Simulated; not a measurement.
# As2CO3: one candidate of a structure search, part 2 of 3

The task: take a trial cell of As2CO3 to zero force and stress.

DFT PBE, scalar-relativistic, plane waves, PAW.

**3. Coarse relaxation**

input.yaml

```yaml
crystal:
  lattice:
    - [4.13105545, 0.0, 0.0]
    - [0.0, 4.84347001, 0.0]
    - [0.0, 0.0, 5.20130551]
  atoms:
    - { symbol: As, position: [0.5, 0.0, 0.0] }
    - { symbol: As, position: [0.0, 0.0, 0.0] }
    - { symbol: C, position: [0.5, 0.0, 0.5] }
    - { symbol: O, position: [0.5, 0.72943018, 0.0] }
    - { symbol: O, position: [0.5, 0.27056982, 0.0] }
    - { symbol: O, position: [0.0, 0.5, 0.0] }
basis:
  ecutwfc: 420
kpoints:
  mp_grid: { grid: [4, 4, 4] }
hamiltonian:
  xc: pbe
scf:
  occupations: { method: gaussian, width: 0.1 }
  lower_state_search: "off"
output:
  forces: true
  stress: true
  eigenvalues: true
relax:
  adjacent_minimum: "off"
  f_tol: 0.04
  max_steps: 70
  cell: { stress_tol: 0.4 }
```

The run is started by

```sh
$ dft run input.yaml --threads 1 --pin off --max-ram 2560MiB --backend cpu --events-out ev --progress --plain --runs-dir out
```

The log of the run:

```text
Warning: RAYON_NUM_THREADS=1 ignored (pool sized by the plan → 1); use --threads N
Engine: dft, aarch64-unknown-linux-gnu
Pseudopotentials: kind: paw
Pseudopotential: As, paw, valence charge 15, recommended cutoff 420 eV (normal), As.paw
Pseudopotential: C, paw, valence charge 4, recommended cutoff 420 eV (normal), C.paw
Pseudopotential: O, paw, valence charge 6, recommended cutoff 420 eV (normal), O.paw
Functional definition: PBE
  parameter kappa = 0.804
  parameter beta = 0.06672455060314922
  exchange = pbe_x(kappa = kappa, mu = beta*pi^2/3)
  correlation = pbe_c(beta = beta)
Crystal: 6 atoms, lattice volume = 104.071 Å³
Basis set: ecut = 420 eV, 2033 PW (Γ), exchange–correlation on 60×72×72 points (8 copies of the dense FFT grid, shifted against one another)
Bands: 32, of which v1, the nominal top of the filled ones, is band 26 counted from 1 (25 counted from 0)
Symmetry: 8 space group operations
Space group: Pmmm (ITA 47), of the structure as read, at distance tolerance 4.7e-5 Å
k-points: 27 of 64
Non-local potential: As, projectors of the file, l = 0: 2, l = 1: 2, l = 2: 3, l = 3: 1
Non-local potential: C, projectors of the file, l = 0: 2, l = 1: 2, l = 2: 1
Non-local potential: O, projectors of the file, l = 0: 2, l = 1: 2, l = 2: 1
PAW form: soft (Blöchl's): semilocal exchange-correlation on the pseudo side does not see the compensation charge
PAW one-centre angular grid: As, 590 points (default); XC on 64 Gauss nodes
PAW one-centre angular grid: C, 110 points (default); XC on 64 Gauss nodes
PAW one-centre angular grid: O, 110 points (default); XC on 64 Gauss nodes
Initial density: superposition of atomic densities (neutral atoms: chi_scale 0, normalization atom), corrected by the library's trained network
Initial wavefunctions: pseudopotential atomic-orbital guess
Functional: x = pbe(κ = 0.804, μ = 0.2195149727645171), c = pbe(β = 0.06672455060314922)
SCF iter   1: F=—  HF=-11633.627403 eV  |F-HF|=—  |Δ(HF+E_count)|=         —  Δρ=3.08e-2  dr2=1.75e0  ethr=1.77e-3  ⟨swp⟩=6.2  Hψ=4207  notcnv=0
preconditioner: auto → LDOS  [insulator: Δε(μ)=0.100 eV  Ē_g=10.739 eV  σ=0.100 eV  W_gap=0.52  n_scr=28 (ndim 8)  ℏωp=20.6 eV  f_vac=0.268  D(μ)=3.93/eV (n_scr^D=30)  ε∞_Penn≈4.7  β→1.0]
SCF iter   2: F=—  HF=-11633.568411 eV  |F-HF|=—  |Δ(HF+E_count)|=   5.90e-2  Δρ=4.78e-2  dr2=4.41e0  ethr=1.77e-3  ⟨swp⟩=2.0  Hψ=1210  notcnv=0  defer=19  recentre
SCF iter   3: F=—  HF=-11633.499792 eV  |F-HF|=—  |Δ(HF+E_count)|=   6.86e-2  Δρ=1.54e-2  dr2=4.57e-1  ethr=1.77e-3  ⟨swp⟩=2.0  Hψ=977  notcnv=0  defer=19
SCF iter   4: F=—  HF=-11633.463937 eV  |F-HF|=—  |Δ(HF+E_count)|=   3.59e-2  Δρ=3.18e-3  dr2=1.26e-2  ethr=8.79e-4  ⟨swp⟩=1.9  Hψ=1102  notcnv=0  defer=13
SCF iter   5: F=—  HF=-11633.465694 eV  |F-HF|=—  |Δ(HF+E_count)|=   1.76e-3  Δρ=2.04e-3  dr2=6.38e-3  ethr=2.41e-5  ⟨swp⟩=2.0  Hψ=995  notcnv=0  defer=12
SCF iter   6: F=—  HF=-11633.465526 eV  |F-HF|=—  |Δ(HF+E_count)|=   1.69e-4  Δρ=1.04e-3  dr2=1.80e-3  ethr=1.23e-5  ⟨swp⟩=1.0  Hψ=852  notcnv=0  defer=12
SCF iter   7: F=—  HF=-11633.465485 eV  |F-HF|=—  |Δ(HF+E_count)|=   4.11e-5  Δρ=3.90e-4  dr2=3.18e-4  ethr=3.47e-6  ⟨swp⟩=1.0  Hψ=852  notcnv=0  defer=12
SCF iter   8: F=—  HF=-11633.465475 eV  |F-HF|=—  |Δ(HF+E_count)|=   9.69e-6  Δρ=5.27e-5  dr2=3.02e-6  ethr=6.11e-7  ⟨swp⟩=1.0  Hψ=852  notcnv=0  defer=12
SCF iter   9: F=—  HF=-11633.465145 eV  |F-HF|=—  |Δ(HF+E_count)|=   3.30e-4  Δρ=3.55e-5  dr2=2.48e-6  ethr=5.80e-9  ⟨swp⟩=2.1  Hψ=1558  notcnv=0  defer=12
SCF iter  10: F=—  HF=-11633.465145 eV  |F-HF|=—  |Δ(HF+E_count)|=   2.93e-8  Δρ=1.17e-5  dr2=2.57e-7  ethr=4.77e-9  ⟨swp⟩=1.0  Hψ=852  notcnv=0  defer=12
SCF iter  11: F=-11633.465145 eV  HF=-11633.465145 eV  |F-HF|=2.57e-8  |Δ(HF+E_count)|=   2.98e-9  Δρ=4.56e-6  dr2=2.97e-8  ethr=1.92e-10  ⟨swp⟩=6.3  Hψ=3195  notcnv=0
SCF 1 converged in 11 iterations: F = -11633.465145 eV  dr2 = 2.97e-8
relax step   1: F+E_penalty+E_count = -11633.46514506 eV  Δ(F+E_penalty+E_count) = +0.000e0 eV  max|allowed force component| = 3.981e1 eV/Å  Δτ_max = 0.0000 Å  P = +73.659 GPa  Ω = 104.071 Å³  (11 SCF iters, dr2 threshold 1.00e-7 eV, accepted)
Crystal: 6 atoms, lattice volume = 110.607 Å³
Basis set: ecut = 420 eV, 2131 PW (Γ), exchange–correlation on 60×72×72 points (8 copies of the dense FFT grid, shifted against one another)
Initial density: handed on by an earlier stage of this run
Initial wavefunctions: those handed on with the density
SCF iter   1: F=—  HF=-11643.669823 eV  |F-HF|=—  |Δ(HF+E_count)|=         —  Δρ=6.51e-2  dr2=6.56e0  ethr=3.10e-3  ⟨swp⟩=8.1  Hψ=3718  notcnv=0
preconditioner: auto → LDOS  [metal: Δε(μ)=0.019 eV  Ē_g=9.324 eV  σ=0.100 eV  W_gap=0.11  n_scr=26 (ndim 8)  ℏωp=20.0 eV  f_vac=0.273  D(μ)=8.50/eV (n_scr^D=86)  β→1.0]
SCF iter   2: F=—  HF=-11643.260457 eV  |F-HF|=—  |Δ(HF+E_count)|=   4.09e-1  Δρ=1.90e-2  dr2=3.91e-1  ethr=3.10e-3  ⟨swp⟩=2.9  Hψ=1970  notcnv=0  defer=8
SCF iter   3: F=—  HF=-11643.224125 eV  |F-HF|=—  |Δ(HF+E_count)|=   3.63e-2  Δρ=7.57e-3  dr2=1.31e-1  ethr=7.53e-4  ⟨swp⟩=2.7  Hψ=1734  notcnv=0  defer=8
SCF iter   4: F=—  HF=-11643.207179 eV  |F-HF|=—  |Δ(HF+E_count)|=   1.69e-2  Δρ=2.93e-3  dr2=1.18e-2  ethr=2.51e-4  ⟨swp⟩=2.0  Hψ=1524  notcnv=0  defer=8
SCF iter   5: F=—  HF=-11643.206420 eV  |F-HF|=—  |Δ(HF+E_count)|=   7.60e-4  Δρ=1.11e-3  dr2=1.44e-3  ethr=2.28e-5  ⟨swp⟩=1.1  Hψ=892  notcnv=0  defer=8
SCF iter   6: F=—  HF=-11643.206510 eV  |F-HF|=—  |Δ(HF+E_count)|=   9.09e-5  Δρ=2.50e-4  dr2=6.59e-5  ethr=2.78e-6  ⟨swp⟩=1.8  Hψ=1107  notcnv=0  defer=8
SCF iter   7: F=—  HF=-11643.206184 eV  |F-HF|=—  |Δ(HF+E_count)|=   3.27e-4  Δρ=1.10e-4  dr2=1.33e-5  ethr=1.27e-7  ⟨swp⟩=2.0  Hψ=1516  notcnv=0  defer=8
SCF iter   8: F=—  HF=-11643.206188 eV  |F-HF|=—  |Δ(HF+E_count)|=   4.18e-6  Δρ=3.73e-5  dr2=1.15e-6  ethr=2.56e-8  ⟨swp⟩=2.1  Hψ=1400  notcnv=0  defer=8
SCF iter   9: F=-11643.206189 eV  HF=-11643.206189 eV  |F-HF|=7.46e-8  |Δ(HF+E_count)|=   1.29e-6  Δρ=9.30e-6  dr2=1.39e-7  ethr=1.15e-9  ⟨swp⟩=6.9  Hψ=3783  notcnv=0
SCF 2 converged in 9 iterations: F = -11643.206189 eV  dr2 = 1.39e-7
relax step   2: F+E_penalty+E_count = -11643.20618907 eV  Δ(F+E_penalty+E_count) = -9.741e0 eV  max|allowed force component| = 1.066e1 eV/Å  Δτ_max = 0.1442 Å  P = +28.098 GPa  Ω = 110.607 Å³  energy of the carried Pulay correction = -1.923e-2 eV  (9 SCF iters, dr2 threshold 6.00e-7 eV, accepted)
Crystal: 6 atoms, lattice volume = 115.444 Å³
Basis set: ecut = 420 eV, 2283 PW (Γ), exchange–correlation on 60×72×72 points (8 copies of the dense FFT grid, shifted against one another)
iter 1 solved again at ethr=1.46e-3 eV; its pass at ethr=3.10e-3 eV (dr2=7.57e-1 eV) is discarded
SCF iter   1: F=—  HF=-11645.649484 eV  |F-HF|=—  |Δ(HF+E_count)|=         —  Δρ=2.45e-2  dr2=7.55e-1  ethr=1.46e-3  ⟨swp⟩=1.0  Hψ=5232  notcnv=0
preconditioner: auto → LDOS  [metal: Δε(μ)=0.018 eV  Ē_g=8.970 eV  σ=0.100 eV  W_gap=0.10  n_scr=26 (ndim 8)  ℏωp=19.5 eV  f_vac=0.267  D(μ)=8.34/eV (n_scr^D=84)  β→1.0]
SCF iter   2: F=—  HF=-11645.577252 eV  |F-HF|=—  |Δ(HF+E_count)|=   7.22e-2  Δρ=1.11e-2  dr2=2.02e-1  ethr=1.45e-3  ⟨swp⟩=3.3  Hψ=1570  notcnv=0
SCF iter   3: F=—  HF=-11645.567694 eV  |F-HF|=—  |Δ(HF+E_count)|=   9.56e-3  Δρ=3.07e-3  dr2=8.10e-3  ethr=3.88e-4  ⟨swp⟩=2.0  Hψ=1551  notcnv=0  defer=1
SCF iter   4: F=—  HF=-11645.573937 eV  |F-HF|=—  |Δ(HF+E_count)|=   6.24e-3  Δρ=2.38e-3  dr2=8.77e-3  ethr=1.56e-5  ⟨swp⟩=2.0  Hψ=1618  notcnv=0  defer=2
SCF iter   5: F=—  HF=-11645.574431 eV  |F-HF|=—  |Δ(HF+E_count)|=   4.94e-4  Δρ=1.65e-3  dr2=4.66e-3  ethr=1.56e-5  ⟨swp⟩=1.0  Hψ=865  notcnv=0  defer=2
SCF iter   6: F=—  HF=-11645.574305 eV  |F-HF|=—  |Δ(HF+E_count)|=   1.26e-4  Δρ=3.54e-4  dr2=1.76e-4  ethr=8.95e-6  ⟨swp⟩=1.0  Hψ=856  notcnv=0  defer=2
SCF iter   7: F=—  HF=-11645.574028 eV  |F-HF|=—  |Δ(HF+E_count)|=   2.77e-4  Δρ=9.86e-5  dr2=8.99e-6  ethr=3.38e-7  ⟨swp⟩=2.2  Hψ=1415  notcnv=0  defer=2
SCF iter   8: F=—  HF=-11645.574034 eV  |F-HF|=—  |Δ(HF+E_count)|=   5.69e-6  Δρ=3.70e-5  dr2=1.38e-6  ethr=1.73e-8  ⟨swp⟩=2.1  Hψ=1547  notcnv=0  defer=2
SCF iter   9: F=-11645.574034 eV  HF=-11645.574034 eV  |F-HF|=3.92e-8  |Δ(HF+E_count)|=   6.95e-8  Δρ=8.58e-6  dr2=6.76e-8  ethr=1.15e-9  ⟨swp⟩=7.0  Hψ=3653  notcnv=0
SCF 3 converged in 9 iterations: F = -11645.574034 eV  dr2 = 6.76e-8
relax step   3: F+E_penalty+E_count = -11645.57403402 eV  Δ(F+E_penalty+E_count) = -2.368e0 eV  max|allowed force component| = 4.854e0 eV/Å  Δτ_max = 0.0283 Å  P = +13.048 GPa  Ω = 115.444 Å³  energy of the carried Pulay correction = -3.272e-2 eV  (9 SCF iters, dr2 threshold 6.00e-7 eV, accepted)
[... from here on, the SCF cycles and remarks between the steps are left out ...]
relax step   4: F+E_penalty+E_count = -11646.80235069 eV  Δ(F+E_penalty+E_count) = -1.228e0 eV  max|allowed force component| = 1.599e0 eV/Å  Δτ_max = 0.0291 Å  P = +4.396 GPa  Ω = 116.150 Å³  energy of the carried Pulay correction = -3.464e-2 eV  (9 SCF iters, dr2 threshold 6.00e-7 eV, accepted)
relax step   5: F+E_penalty+E_count = -11647.37142235 eV  Δ(F+E_penalty+E_count) = -5.691e-1 eV  max|allowed force component| = 4.528e-1 eV/Å  Δτ_max = 0.0169 Å  P = +0.841 GPa  Ω = 113.681 Å³  energy of the carried Pulay correction = -2.787e-2 eV  (9 SCF iters, dr2 threshold 6.00e-7 eV, accepted)
relax step   6: F+E_penalty+E_count = -11647.76120921 eV  Δ(F+E_penalty+E_count) = -3.898e-1 eV  max|allowed force component| = 6.359e-2 eV/Å  Δτ_max = 0.0116 Å  P = -0.469 GPa  Ω = 109.498 Å³  energy of the carried Pulay correction = -1.605e-2 eV  (9 SCF iters, dr2 threshold 6.00e-7 eV, accepted)
relax step   7: F+E_penalty+E_count = -11647.98709017 eV  Δ(F+E_penalty+E_count) = -2.259e-1 eV  max|allowed force component| = 1.955e-1 eV/Å  Δτ_max = 0.0101 Å  P = +0.108 GPa  Ω = 104.496 Å³  energy of the carried Pulay correction = -1.288e-3 eV  (8 SCF iters, dr2 threshold 6.00e-7 eV, accepted)
relax step   8: F+E_penalty+E_count = -11648.00958729 eV  Δ(F+E_penalty+E_count) = -2.250e-2 eV  max|allowed force component| = 4.540e-2 eV/Å  Δτ_max = 0.0028 Å  P = +0.086 GPa  Ω = 103.919 Å³  energy of the carried Pulay correction = +4.617e-4 eV  (8 SCF iters, dr2 threshold 6.00e-7 eV, accepted)
relax step   9: F+E_penalty+E_count = -11648.00941826 eV  Δ(F+E_penalty+E_count) = +1.690e-4 eV  max|allowed force component| = 4.974e-2 eV/Å  Δτ_max = 0.0010 Å  P = -0.010 GPa  Ω = 104.044 Å³  energy of the carried Pulay correction = +8.128e-5 eV  (5 SCF iters, dr2 threshold 1.29e-7 eV, accepted)
relax step  10: F+E_penalty+E_count = -11648.00933174 eV  Δ(F+E_penalty+E_count) = +8.652e-5 eV  max|allowed force component| = 1.121e-2 eV/Å  Δτ_max = 0.0024 Å  P = -0.028 GPa  Ω = 104.133 Å³  energy of the carried Pulay correction = -1.870e-4 eV  (7 SCF iters, dr2 threshold 1.55e-7 eV, accepted)
relax step  11: F+E_penalty+E_count = -11648.34691415 eV  Δ(F+E_penalty+E_count) = -3.376e-1 eV  max|allowed force component| = 2.318e-2 eV/Å  Δτ_max = 0.0000 Å  P = +3.086 GPa  Ω = 104.133 Å³  stress off target by 7.29e0 GPa  SCF on the basis re-selected at this cell (its energy is not comparable with the rows above)  (10 SCF iters)
relax step  12: F+E_penalty+E_count = -11648.46246008 eV  Δ(F+E_penalty+E_count) = -1.155e-1 eV  max|allowed force component| = 2.748e-1 eV/Å  Δτ_max = 0.0051 Å  P = +0.222 GPa  Ω = 108.989 Å³  energy of the carried Pulay correction = -1.447e-2 eV  (10 SCF iters, dr2 threshold 6.00e-7 eV, accepted)
relax step  13: F+E_penalty+E_count = -11648.47569634 eV  Δ(F+E_penalty+E_count) = -1.324e-2 eV  max|allowed force component| = 1.454e-1 eV/Å  Δτ_max = 0.0014 Å  P = -0.566 GPa  Ω = 112.326 Å³  energy of the carried Pulay correction = -2.851e-2 eV  (9 SCF iters, dr2 threshold 6.00e-7 eV, accepted)
relax step  14: F+E_penalty+E_count = -11648.48209861 eV  Δ(F+E_penalty+E_count) = -6.402e-3 eV  max|allowed force component| = 8.612e-3 eV/Å  Δτ_max = 0.0027 Å  P = -0.047 GPa  Ω = 111.469 Å³  energy of the carried Pulay correction = -2.473e-2 eV  (7 SCF iters, dr2 threshold 6.00e-7 eV, accepted)
relax step  15: F+E_penalty+E_count = -11648.52267731 eV  Δ(F+E_penalty+E_count) = -4.058e-2 eV  max|allowed force component| = 9.391e-3 eV/Å  Δτ_max = 0.0000 Å  P = +0.156 GPa  Ω = 111.469 Å³  stress off target by 6.72e-1 GPa  SCF on the basis re-selected at this cell (its energy is not comparable with the rows above)  (8 SCF iters)
relax step  16: F+E_penalty+E_count = -11648.52378698 eV  Δ(F+E_penalty+E_count) = -1.110e-3 eV  max|allowed force component| = 5.920e-3 eV/Å  Δτ_max = 0.0023 Å  P = +0.055 GPa  Ω = 112.095 Å³  energy of the carried Pulay correction = -1.710e-3 eV  (7 SCF iters, dr2 threshold 6.00e-7 eV, accepted)
Basis set: ecut = 420 eV, 2163 PW (Γ), exchange–correlation on 80×72×54 points (8 copies of the dense FFT grid, shifted against one another)
iter 1 solved again at ethr=4.06e-7 eV; its pass at ethr=3.10e-3 eV (dr2=2.11e-4 eV) is discarded
SCF iter   1: F=—  HF=-11648.525694 eV  |F-HF|=—  |Δ(HF+E_count)|=         —  Δρ=9.01e-5  dr2=1.15e-6  ethr=4.06e-7  ⟨swp⟩=2.9  Hψ=5557  notcnv=0
preconditioner: auto → LDOS  [metal: Δε(μ)=0.008 eV  Ē_g=8.721 eV  σ=0.100 eV  W_gap=0.04  n_scr=30 (ndim 8)  ℏωp=19.8 eV  f_vac=0.193  D(μ)=8.82/eV (n_scr^D=104)  β→1.0]
SCF iter   2: F=—  HF=-11648.525514 eV  |F-HF|=—  |Δ(HF+E_count)|=   1.79e-4  Δρ=2.58e-5  dr2=4.96e-7  ethr=2.21e-9  ⟨swp⟩=2.9  Hψ=1570  notcnv=0
SCF iter   3: F=—  HF=-11648.525514 eV  |F-HF|=—  |Δ(HF+E_count)|=   2.46e-7  Δρ=7.56e-6  dr2=6.83e-8  ethr=9.53e-10  ⟨swp⟩=2.7  Hψ=1425  notcnv=0
SCF iter   4: F=—  HF=-11648.525514 eV  |F-HF|=—  |Δ(HF+E_count)|=   2.12e-7  Δρ=2.68e-6  dr2=8.63e-9  ethr=1.31e-10  ⟨swp⟩=2.3  Hψ=1539  notcnv=0
SCF iter   5: F=-11648.525514 eV  HF=-11648.525514 eV  |F-HF|=2.74e-9  |Δ(HF+E_count)|=   1.00e-8  Δρ=1.59e-6  dr2=2.78e-9  ethr=7.38e-12  ⟨swp⟩=4.8  Hψ=3204  notcnv=0
SCF 17 converged in 5 iterations: F = -11648.525514 eV  dr2 = 2.78e-9
relax step  17: F+E_penalty+E_count = -11648.52551418 eV  Δ(F+E_penalty+E_count) = -1.727e-3 eV  max|allowed force component| = 4.837e-3 eV/Å  Δτ_max = 0.0000 Å  P = +0.064 GPa  Ω = 112.095 Å³  stress off target by 2.42e-1 GPa  SCF on the basis re-selected at this cell (its energy is not comparable with the rows above)  (5 SCF iters)
basis re-selected at this cell: Δ(F+E_penalty+E_count) = -1.727e-3 eV, ΔP = +0.008 GPa vs the last step (what re-selecting the basis moved, of the pressure what is left beyond the Pulay correction that the steps carried, after the strain that the cell walked since its last selection, with what the two solves' SCF thresholds leave and, on support functions, any second-order correction that the steps lacked; it is no measure of the basis error at this ecutwfc). The dense FFT grid was sized anew with the basis: this SCF ran on 40×36×27 points, the steps before it on 36×36×27, so part of this shift can come from that change (see relax.cell in the input reference). This SCF's stress stands 2.42e-1 GPa from its target on what of the cell is left free (relax.cell.stress_tol is 4.00e-1 GPa) and its largest allowed force component is 4.84e-3 eV/Å (relax.f_tol is 4.00e-2 eV/Å): within both
SCF converged after 5 iterations
Free energy (F): -11648.525514 eV
Harris-Foulkes:  -11648.525514 eV  (|F-HF|=2.74e-9)
Internal energy: -11648.481415 eV  (E = F + TS)
E sigma→0 (E₀):  -11648.503465 eV
Entropy (-TS):   -0.044099 eV (-7.350 meV/atom)
Fermi energy:    2.760621 eV
--- Per-component energies (eV) ---
  E_band       = -787.894962
  E_kinetic    = 791.689065
  E_local      = -6329.838758  (includes V_loc(G=0)·N_el)
  E_nonlocal   = -1162.463051
  E_hartree    = 3023.540666
  E_xc         = -415.890525
  E_vxc        = -484.368318  (∫ρ·V_xc dr)
  E_paw        = -4242.677692  (= ΣΔE_a)
  E_vpaw       = 349.995981  (= ΣTr[D̂ρ^β])
  E_aug_tail   = 0.006806  (compensation charges beyond the density's cutoff)
  E_ewald      = -3312.847925
  E_smearing   = -0.044099  (= −TS)
  E_closure    = 0.000000  (closes the sum)
  Σ components = -11648.525514   (vs F -11648.525514, Δ=0.00e0)
--- Forces (eV/Å), atoms counted from 1 ---
  atom   1  As     0.00000000     0.00000000     0.00000000
  atom   2  As    -0.00000000     0.00000000     0.00000000
  atom   3  C     -0.00000000     0.00000000     0.00000000
  atom   4  O      0.00000000     0.00483726     0.00000000
  atom   5  O      0.00000000    -0.00483726     0.00000000
  atom   6  O     -0.00000000     0.00000000     0.00000000
  max |Σ_I F_I| component: 4.34e-30 eV/Å
--- Stress (GPa, compression-positive) ---
        0.242228       0.000000       0.000000
        0.000000      -0.053922       0.000000
        0.000000       0.000000       0.002766
  P = ⅓ Tr σ = 0.0637 GPa (0.637 kbar)
--- Band table (eV; the first three rows and the last of 27) ---
  k-point 0: bands = ["-33.6071", "-33.5982", "-33.5627", "-33.5518", "-33.5000", "-33.4800", "-33.4646", "-33.4588", "-33.3951", "-33.3197", "-16.5669", "-14.8726", "-12.5656", "-9.6333", "-6.6955", "-3.7727", "-3.4489", "-3.1134", "0.0046", "0.5116", "1.2816", "1.3356", "1.4669", "1.7470", "2.4885", "2.8552", "3.2644", "4.0150", "4.1029", "4.1620", "5.8299", "9.8149"]
  k-point 1: bands = ["-33.6069", "-33.5983", "-33.5625", "-33.5518", "-33.5003", "-33.4798", "-33.4649", "-33.4585", "-33.3951", "-33.3202", "-16.4965", "-14.8534", "-12.5514", "-9.3656", "-6.9590", "-5.9097", "-2.8301", "-0.8969", "0.0577", "0.4369", "0.9559", "1.3105", "1.3387", "1.4171", "1.9428", "2.8265", "3.1577", "3.2947", "3.9491", "5.1880", "5.9074", "9.5613"]
  k-point 2: bands = ["-33.6067", "-33.5985", "-33.5623", "-33.5518", "-33.5006", "-33.4796", "-33.4653", "-33.4581", "-33.3950", "-33.3207", "-16.4234", "-14.8341", "-12.5371", "-8.5249", "-8.3811", "-6.0896", "-2.4821", "0.0618", "0.2552", "0.4752", "0.6774", "0.8059", "1.2951", "1.3398", "1.8055", "1.8232", "2.8737", "2.9140", "4.4368", "5.9906", "7.6731", "9.7163"]
  k-point 26: bands = ["-33.6032", "-33.5984", "-33.5506", "-33.5411", "-33.4934", "-33.4930", "-33.4725", "-33.4691", "-33.3963", "-33.3207", "-15.7709", "-15.7433", "-12.5258", "-8.3357", "-7.5036", "-6.4493", "-3.5678", "-0.6705", "0.2238", "0.2528", "0.2824", "1.8179", "2.0506", "2.2360", "2.3726", "2.4596", "3.3172", "3.8552", "3.9176", "4.0177", "5.6989", "10.2171"]
--- Relaxed structure (14 steps of the walk, 14 accepted, 3 SCFs on fresh bases) ---
  F+E_penalty+E_count = -11648.52551418 eV   max|allowed force component| = 4.837e-3 eV/Å   (the final SCF, on the basis selected at the relaxed cell)
  cell:  # Å, volume = 112.0951 Å³
    - [5.411360769071022, 0.0, 0.0]
    - [0.0, 5.292232405845528, 0.0]
    - [0.0, 0.0, 3.914183147094623]
  atoms:
    - { symbol: As, position: [0.5, 0.0, 0.0] }
    - { symbol: As, position: [3.4942814984721866e-36, 0.0, 0.0] }
    - { symbol: C, position: [0.5, 0.0, 0.49999999999999994] }
    - { symbol: O, position: [0.5, 0.6819477639368916, 0.0] }
    - { symbol: O, position: [0.5, 0.31805223606310845, 0.0] }
    - { symbol: O, position: [-3.084528619172515e-36, 0.49999999999999994, 0.0] }
```

Wall time 3.6 min (1 thread of Arm Neoverse N1, shared host); peak memory 0.41 GiB.

Relaxation path:

| step | E - E(step 1) (eV/cell) | largest force component (eV/Å) | pressure (GPa) | volume (Å³) |
| --- | --- | --- | --- | --- |
| 1 | 0.0000 | 39.8143 | 73.66 | 104.07 |
| 2 | -9.7410 | 10.6584 | 28.10 | 110.61 |
| 3 | -12.1089 | 4.8540 | 13.05 | 115.44 |
| 4 | -13.3372 | 1.5992 | 4.40 | 116.15 |
| 5 | -13.9063 | 0.4528 | 0.84 | 113.68 |
| 6 | -14.2961 | 0.0636 | -0.47 | 109.50 |
| 7 | -14.5219 | 0.1955 | 0.11 | 104.50 |
| 8 | -14.5444 | 0.0454 | 0.09 | 103.92 |
| 9 | -14.5443 | 0.0497 | -0.01 | 104.04 |
| 10 | -14.5442 | 0.0112 | -0.03 | 104.13 |
| 11 | -14.8818 | 0.0232 | 3.09 | 104.13 |
| 12 | -14.9973 | 0.2748 | 0.22 | 108.99 |
| 13 | -15.0106 | 0.1454 | -0.57 | 112.33 |
| 14 | -15.0170 | 0.0086 | -0.05 | 111.47 |
| 15 | -15.0575 | 0.0094 | 0.16 | 111.47 |
| 16 | -15.0586 | 0.0059 | 0.06 | 112.10 |
| 17 | -15.0604 | 0.0048 | 0.06 | 112.10 |

Step 1 is the start. Steps 11, 15, 17 each repeat the geometry before them on a plane-wave basis chosen anew, so the energy can jump there without any move.

|  | before | after | change |
| --- | --- | --- | --- |
| a (Å) | 4.131 | 5.411 | +31.0 % |
| b (Å) | 4.843 | 5.292 | +9.3 % |
| c (Å) | 5.201 | 3.914 | -24.7 % |
| volume (Å³/atom) | 17.35 | 18.68 | +7.7 % |
| shortest distance (Å) | 1.310 | 1.683 | +28.4 % |
| space group (0.01 Å) | Pmmm | Pmmm | same |

The run keeps the 8 symmetry operations of the start, so it could not have lowered the symmetry.

(Continued in part 3 of 3.)
